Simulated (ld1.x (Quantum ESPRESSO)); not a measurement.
# Pseudopotential generation for osmium: TM, PBEsol

Aim: build the potential from the settings below, then test how well it stands in for the atom: other configurations, scattering, ghost states and the plane-wave cutoff that it needs.

Program: ld1.x (Quantum ESPRESSO) 7.5. Reference atom: PBEsol, scalar-relativistic, spherical and spin-unpolarised. All values are calculated.

## (1) The design

The settings as typed:

```
element                 : osmium (Os, Z = 76)
type                    : norm-conserving Troullier–Martins (Kleinman–Bylander form)
frozen core             : [Xe]
valence charge          : 22
reference configuration : 4f14 5d6 6s2 6p0
partial waves           : 6s (bound): rc 2.55 bohr; 6p (bound, empty): rc 3.35 bohr; 5d (bound): rc 2.00 bohr; 4f (bound): rc 0.75 bohr
local potential         : all-electron potential smoothed inside 2.05 bohr (lloc = -1)
core correction         : Bessel-smoothed model core inside 0.35 bohr
```

The outer shells as boxes (Hund's rule for the drawing; the calculation is spin-unpolarised):

```
[Xe] core
4f [↑↓][↑↓][↑↓][↑↓][↑↓][↑↓][↑↓]
5d [↑↓][↑ ][↑ ][↑ ][↑ ]
6s [↑↓]
6p [  ][  ][  ]
```

An earlier all-electron run gives the scale for the radii.

All-electron outer shells of the reference configuration (PBEsol, scalar-relativistic, ld1.x):

```json
{"shell": "5s", "level (eV)": "-91.60", "outermost node (bohr)": "0.51", "outermost maximum (bohr)": "0.91"}
{"shell": "4f", "level (eV)": "-52.02", "outermost node (bohr)": "–", "outermost maximum (bohr)": "0.40"}
{"shell": "5p", "level (eV)": "-50.86", "outermost node (bohr)": "0.55", "outermost maximum (bohr)": "1.03"}
{"shell": "5d", "level (eV)": "-6.29", "outermost node (bohr)": "0.60", "outermost maximum (bohr)": "1.36"}
{"shell": "6s", "level (eV)": "-6.19", "outermost node (bohr)": "1.20", "outermost maximum (bohr)": "2.48"}
{"shell": "6p", "level (eV)": "-1.23", "outermost node (bohr)": "1.44", "outermost maximum (bohr)": "3.51"}
```

## (2) The generation run

The input, Os.in:

```
 &input
   title='Os', zed=76., rel=1, dft='PBESOL', iswitch=3,
   config='[Xe] 4f14 5d6 6s2 6p0',
   nld=4, rlderiv=3.65, eminld=-6.0, emaxld=5.0, deld=0.02
 /
 &inputp
   pseudotype=2, tm=.true., lloc=-1, rcloc=2.05,
   nlcc=.true., new_core_ps=.true., rcore=0.35,
   file_pseudopw='Os.UPF', file_wfcaegen='ae.wfc', file_wfcncgen='nc.wfc', file_beta='beta', file_chi='chi'
 /
4
6S  1  0   2.00   0.00  2.55  2.55  0.0
6P  2  1   0.00   0.00  3.35  3.35  0.0
5D  3  2   6.00   0.00  2.00  2.00  0.0
4F  4  3  14.00   0.00  0.75  0.75  0.0
 &test
   configts(1)='4f14 5d6 6s2 6p0'
 /
```

Launch:

```
$ ld1.x < Os.in > Os.out
```

Output in Os.out (without the banner and most projector matrices):

```text
     Program LD1 v.7.5
     --------------------------- All-electron run ----------------------------

     Os
     scalar relativistic calculation

     atomic number is 76.00
     dft =PBESOL   lsd =0 sic =0 latt =0  beta=0.20 tr2=1.0E-14
     Exchange-correlation= PBESOL
                           (   1   4  10   8   0   0   0)
     mesh =1275 r(mesh) =  98.91557 a.u. xmin = -7.00 dx = 0.01250
     1 Ry =  13.60569312 eV, c = 137.03599908

     n l     nl                  e(Ry)          e(Ha)          e(eV)
     1 0     1S 1( 2.00)     -5428.1758     -2714.0879    -73854.0935
     2 0     2S 1( 2.00)      -945.3856      -472.6928    -12862.6268
     2 1     2P 1( 6.00)      -823.2099      -411.6050    -11200.3415
     3 0     3S 1( 2.00)      -219.9895      -109.9948     -2993.1102
     3 1     3P 1( 6.00)      -184.1242       -92.0621     -2505.1369
     4 0     4S 1( 2.00)       -46.4009       -23.2004      -631.3158
     4 1     4P 1( 6.00)       -34.6380       -17.3190      -471.2743
     3 2     3D 1(10.00)      -144.0654       -72.0327     -1960.1092
     5 0     5S 1( 2.00)        -6.7323        -3.3662       -91.5981
     5 1     5P 1( 6.00)        -3.7382        -1.8691       -50.8611
     4 2     4D 1(10.00)       -20.0430       -10.0215      -272.6991
     4 3     4F 1(14.00)        -3.8235        -1.9118       -52.0217
     5 2     5D 1( 6.00)        -0.4620        -0.2310        -6.2855
     6 0     6S 1( 2.00)        -0.4548        -0.2274        -6.1873
     6 1     6P 1( 0.00)        -0.0906        -0.0453        -1.2329

     final scf error:  2.9E-16 reached in  29 iterations

     Etot =  -34497.821360 Ry,  -17248.910680 Ha, -469366.770842 eV

     Ekin =   38242.691081 Ry,   19121.345541 Ha,  520318.319048 eV
     Encl =  -85517.352213 Ry,  -42758.676107 Ha,-1163522.850902 eV
     Eh   =   13443.271206 Ry,    6721.635603 Ha,  182905.022594 eV
     Exc  =    -666.431434 Ry,    -333.215717 Ha,   -9067.261582 eV

     normalization and overlap integrals

     s(1S/1S) =  1.000000  <r> =   0.0177  <r2> =    0.0004  r(max) =   0.0110
     s(2S/2S) =  1.000000  <r> =   0.0749  <r2> =    0.0066  r(max) =   0.0636
     s(2P/2P) =  1.000000  <r> =   0.0673  <r2> =    0.0055  r(max) =   0.0520
     s(3S/3S) =  1.000000  <r> =   0.1939  <r2> =    0.0430  r(max) =   0.1794
     s(3P/3P) =  1.000000  <r> =   0.1946  <r2> =    0.0439  r(max) =   0.1772
     s(4S/4S) =  1.000000  <r> =   0.4319  <r2> =    0.2106  r(max) =   0.4042
     s(4P/4P) =  1.000000  <r> =   0.4596  <r2> =    0.2402  r(max) =   0.4250
     s(3D/3D) =  1.000000  <r> =   0.1762  <r2> =    0.0364  r(max) =   0.1450
     s(5S/5S) =  1.000000  <r> =   1.0056  <r2> =    1.1355  r(max) =   0.9110
     s(5P/5P) =  1.000000  <r> =   1.1694  <r2> =    1.5497  r(max) =   1.0323
     s(4D/4D) =  1.000000  <r> =   0.4891  <r2> =    0.2769  r(max) =   0.4357
     s(4F/4F) =  1.000000  <r> =   0.5566  <r2> =    0.3823  r(max) =   0.4042
     s(5D/5D) =  1.000000  <r> =   1.8164  <r2> =    3.9945  r(max) =   1.3590
     s(6S/6S) =  1.000000  <r> =   2.9655  <r2> =   10.0668  r(max) =   2.4763
     s(6P/6P) =  1.000000  <r> =   4.6432  <r2> =   25.6773  r(max) =   3.5140

     ------------------------ End of All-electron run ------------------------

     --------------------- Generating NC pseudopotential ---------------------

      Generating local potential from pseudized AE potential:
      Matching radius rcloc =   2.0500

      Local pseudo, rcloc= 2.053 Estimated cut-off energy=     5.98 Ry

      Computing core charge for nlcc:

       r > 0.35 : true rho core
      Core charge pseudized with two Bessel functions
      Integrated core pseudo-charge :  30.42

      Wfc   6S  rcut= 2.571  Using Troullier-Martins method

      Wfc   6P  rcut= 3.385  Using Troullier-Martins method

      Wfc   5D  rcut= 2.002  Using Troullier-Martins method

      Wfc   4F  rcut= 0.755  Using Troullier-Martins method

     ------------------- End of pseudopotential generation -------------------

     [... the all-electron block is printed once more ...]


     Computing logarithmic derivative in   3.67126
     Computing logarithmic derivative in   3.67126
     Computing the partial wave expansion
     R is outside the sphere for l=    0 j= 0.00
     R is outside the sphere for l=    1 j= 0.00
     R is outside the sphere for l=    2 j= 0.00
     R is outside the sphere for l=    3 j= 0.00

     ---------------------- Testing the pseudopotential ----------------------

     Os
     scalar relativistic calculation

     atomic number is 76.00   valence charge is 22.00
     dft =PBESOL   lsd =0 sic =0 latt =0  beta=0.20 tr2=1.0E-14
     mesh =1275 r(mesh) =  98.91557 xmin = -7.00 dx = 0.01250

     n l     nl             e AE (Ry)        e PS (Ry)    De AE-PS (Ry)
     4 3     4F   1(14.00)       -3.82352       -3.82347       -0.00005
     3 2     5D   1( 6.00)       -0.46198       -0.46198        0.00000
     1 0     6S   1( 2.00)       -0.45476       -0.45476        0.00000
     2 1     6P   1( 0.00)       -0.09062       -0.09062        0.00000

     eps = 1.8E-15  iter =  7

     Etot =  -34497.821360 Ry,  -17248.910680 Ha, -469366.770842 eV
     Etotps =  -633.874292 Ry,    -316.937146 Ha,   -8624.299089 eV

     Ekin =    1015.009656 Ry,     507.504828 Ha,   13809.909902 eV
     Encl =   -1028.113628 Ry,    -514.056814 Ha,  -13988.198517 eV
     Ehrt =     473.942855 Ry,     236.971428 Ha,    6448.321043 eV
     Ecxc =    -188.035516 Ry,     -94.017758 Ha,   -2558.353528 eV
     (Ecc =    -108.769810 Ry,     -54.384905 Ha,   -1479.888653 eV)
     Epseu=    -906.677659 Ry,    -453.338830 Ha,  -12335.977990 eV

     ---------------------- End of pseudopotential test ----------------------
```

It took 3.5 s on 1 thread of Neoverse-V2, shared host. This counts the later configuration tests of the new file too.

All-electron and pseudo partial waves u(r) = r·R(r), from the program's wave files:

```csv
r (bohr),4f AE,4f PS
0.168,0.6053,0.2686
0.335,1.3135,1.3497
0.503,1.2983,1.3788
0.670,1.0307,1.0317
0.838,0.7549,0.7549
1.005,0.5356,0.5356
1.172,0.3741,0.3741
1.340,0.2588,0.2588
1.508,0.1786,0.1786
1.675,0.1236,0.1236
1.842,0.0856,0.0856
2.010,0.0594,0.0594
2.178,0.0413,0.0413
2.345,0.0288,0.0288
2.512,0.0202,0.0202
2.680,0.0141,0.0141
2.848,0.0099,0.0099
3.015,0.0070,0.0070
3.182,0.0049,0.0049
3.350,0.0035,0.0035
3.518,0.0025,0.0025
3.685,0.0017,0.0017
3.852,0.0012,0.0012
4.020,0.0009,0.0009
4.188,0.0006,0.0006
4.355,0.0004,0.0004
```

(Part 1 of 2 ends here.)
